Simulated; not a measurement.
**CH4BFGe: vertical spin-state energies**

Which spin state of CH4BFGe lies lowest at this geometry? A script is to give vertical spin-state energies; the system is CH4BFGe. SMILES: F[B]1[CH2][GeH2]1.

Computed with the Python package of the program. Level of theory: CAM-B3LYP/cc-pVDZ.

## Step 1: The structure

Bond lengths: F1–B2 1.401 Å, B2–C3 1.542 Å, B2–Ge4 2.142 Å, C3–Ge4 1.783 Å, C3–H5 1.114 Å, C3–H6 1.137 Å, Ge4–H7 1.572 Å, Ge4–H8 1.547 Å. Angles (14 of 15 angles, heavy atoms first): F1–B2–C3 151.0°, F1–B2–Ge4 153.8°, C3–B2–Ge4 55.0°, B2–C3–Ge4 79.9°, B2–Ge4–C3 45.1°, B2–C3–H5 115.7°, B2–C3–H6 113.0°, Ge4–C3–H5 115.0°, Ge4–C3–H6 113.7°, B2–Ge4–H7 103.9°, B2–Ge4–H8 104.7°, C3–Ge4–H7 118.1°, C3–Ge4–H8 120.2°, H5–C3–H6 114.9°.

The script holds or builds the structure itself.

## Step 2: The code

The input, spin_ch4bfge.py:

```python
'''Vertical spin-state energies of CH4BFGe.'''

import dft as az

BASIS_SET = 'cc-pVDZ'
XC = 'CAM-B3LYP'


def main() -> None:
    system = (
        az.Crystal.molecule()
        .atom('F', (-1.3014, 1.3735, 1.6453))
        .atom('B', (-0.5238, 0.6639, 0.7206))
        .atom('C', (0.8065, 0.4253, -0.0212))
        .atom('Ge', (-0.153, -0.9396, -0.6508))
        .atom('H', (1.0831, 1.1956, -0.7769))
        .atom('H', (1.6506, 0.1095, 0.6718))
        .atom('H', (-1.1464, -0.6605, -1.8368))
        .atom('H', (-0.3235, -2.2249, 0.1922))
    )

    model = (
        system.calculation()
        .basis(gaussian=BASIS_SET)
        .functional(XC)
        .scf(lower_state_search='light')
    )
    found = {}
    for unpaired in [0, 2]:
        summary = model.spin('collinear', total=unpaired).run().report
        s = unpaired / 2
        found[unpaired] = summary['free_energy_ev']
        print(f'2S+1 = {unpaired + 1}: E = {found[unpaired]:.5f} eV, <S^2> = {abs(summary["mean_field"]["state"]["spin_squared"]):.3f} (pure state {s * (s + 1):.2f})')
    lowest = min(found, key=found.get)
    for unpaired, e in found.items():
        print(f'multiplicity {unpaired + 1}: {23.060548 * (e - found[lowest]):.1f} kcal/mol above the lowest')


if __name__ == '__main__':
    main()
```

## Step 3: What the engine is handed

The package turns the script's settings into the engine's input (first run):

```yaml
crystal:
  periodic: [false, false, false]
  atoms:
    - { symbol: F, position_ang: [-1.3014, 1.3735, 1.6453] }
    - { symbol: B, position_ang: [-0.5238, 0.6639, 0.7206] }
    - { symbol: C, position_ang: [0.8065, 0.4253, -0.0212] }
    - { symbol: Ge, position_ang: [-0.153, -0.9396, -0.6508] }
    - { symbol: H, position_ang: [1.0831, 1.1956, -0.7769] }
    - { symbol: H, position_ang: [1.6506, 0.1095, 0.6718] }
    - { symbol: H, position_ang: [-1.1464, -0.6605, -1.8368] }
    - { symbol: H, position_ang: [-0.3235, -2.2249, 0.1922] }
basis:
  gaussian:
    orbitals: cc-pVDZ
hamiltonian:
  xc: cam_b3lyp
magnetization:
  spin_polarized: true
  initial_magnetization: 0.0
scf:
  lower_state_search: light
```

## Step 4: The run

Run with:

```bash
$ python spin_ch4bfge.py
```

Output:

```text
2S+1 = 1: E = -61012.33991 eV, <S^2> = 0.000 (pure state 0.00)
2S+1 = 3: E = -61010.41925 eV, <S^2> = 2.007 (pure state 2.00)
multiplicity 1: 0.0 kcal/mol above the lowest
multiplicity 3: 44.3 kcal/mol above the lowest
```

Run time: 15 s. Hardware: 1 thread of Arm Neoverse V2, shared host; peak memory 0.35 GiB.

## Step 5: What changed from run to run

The engine's inputs for the other runs:

Run 2, against run 1:

```diff
@@ -19 +19 @@
-  initial_magnetization: 0.0
+  initial_magnetization: 2.0
```

Lines on the test bed's own set-up are left out of the output.

## Step 6: The engine's runs

One row for each of the 2 runs:

```csv
run,2S+1,energy from run 1 (eV),<S²>,SCF cycles,CPU time (s)
1,1,0.0000,0.00,26,6.5
2,3,1.9207,2.01,32,7.9
```

## Step 7: What came out

```
        quantity             value
   runs compared                 2
          lowest  run 1 (2S+1 = 1)
next above it by          1.921 eV
```

In words: In order: multiplicity 1 (+0.00 eV) and multiplicity 3 (+1.92 eV), all at the one geometry. The geometry is a force-field or estimated start, not a minimum of this method, and the basis set is short of its limit. All parts are taken at fixed geometry, without zero-point energy.
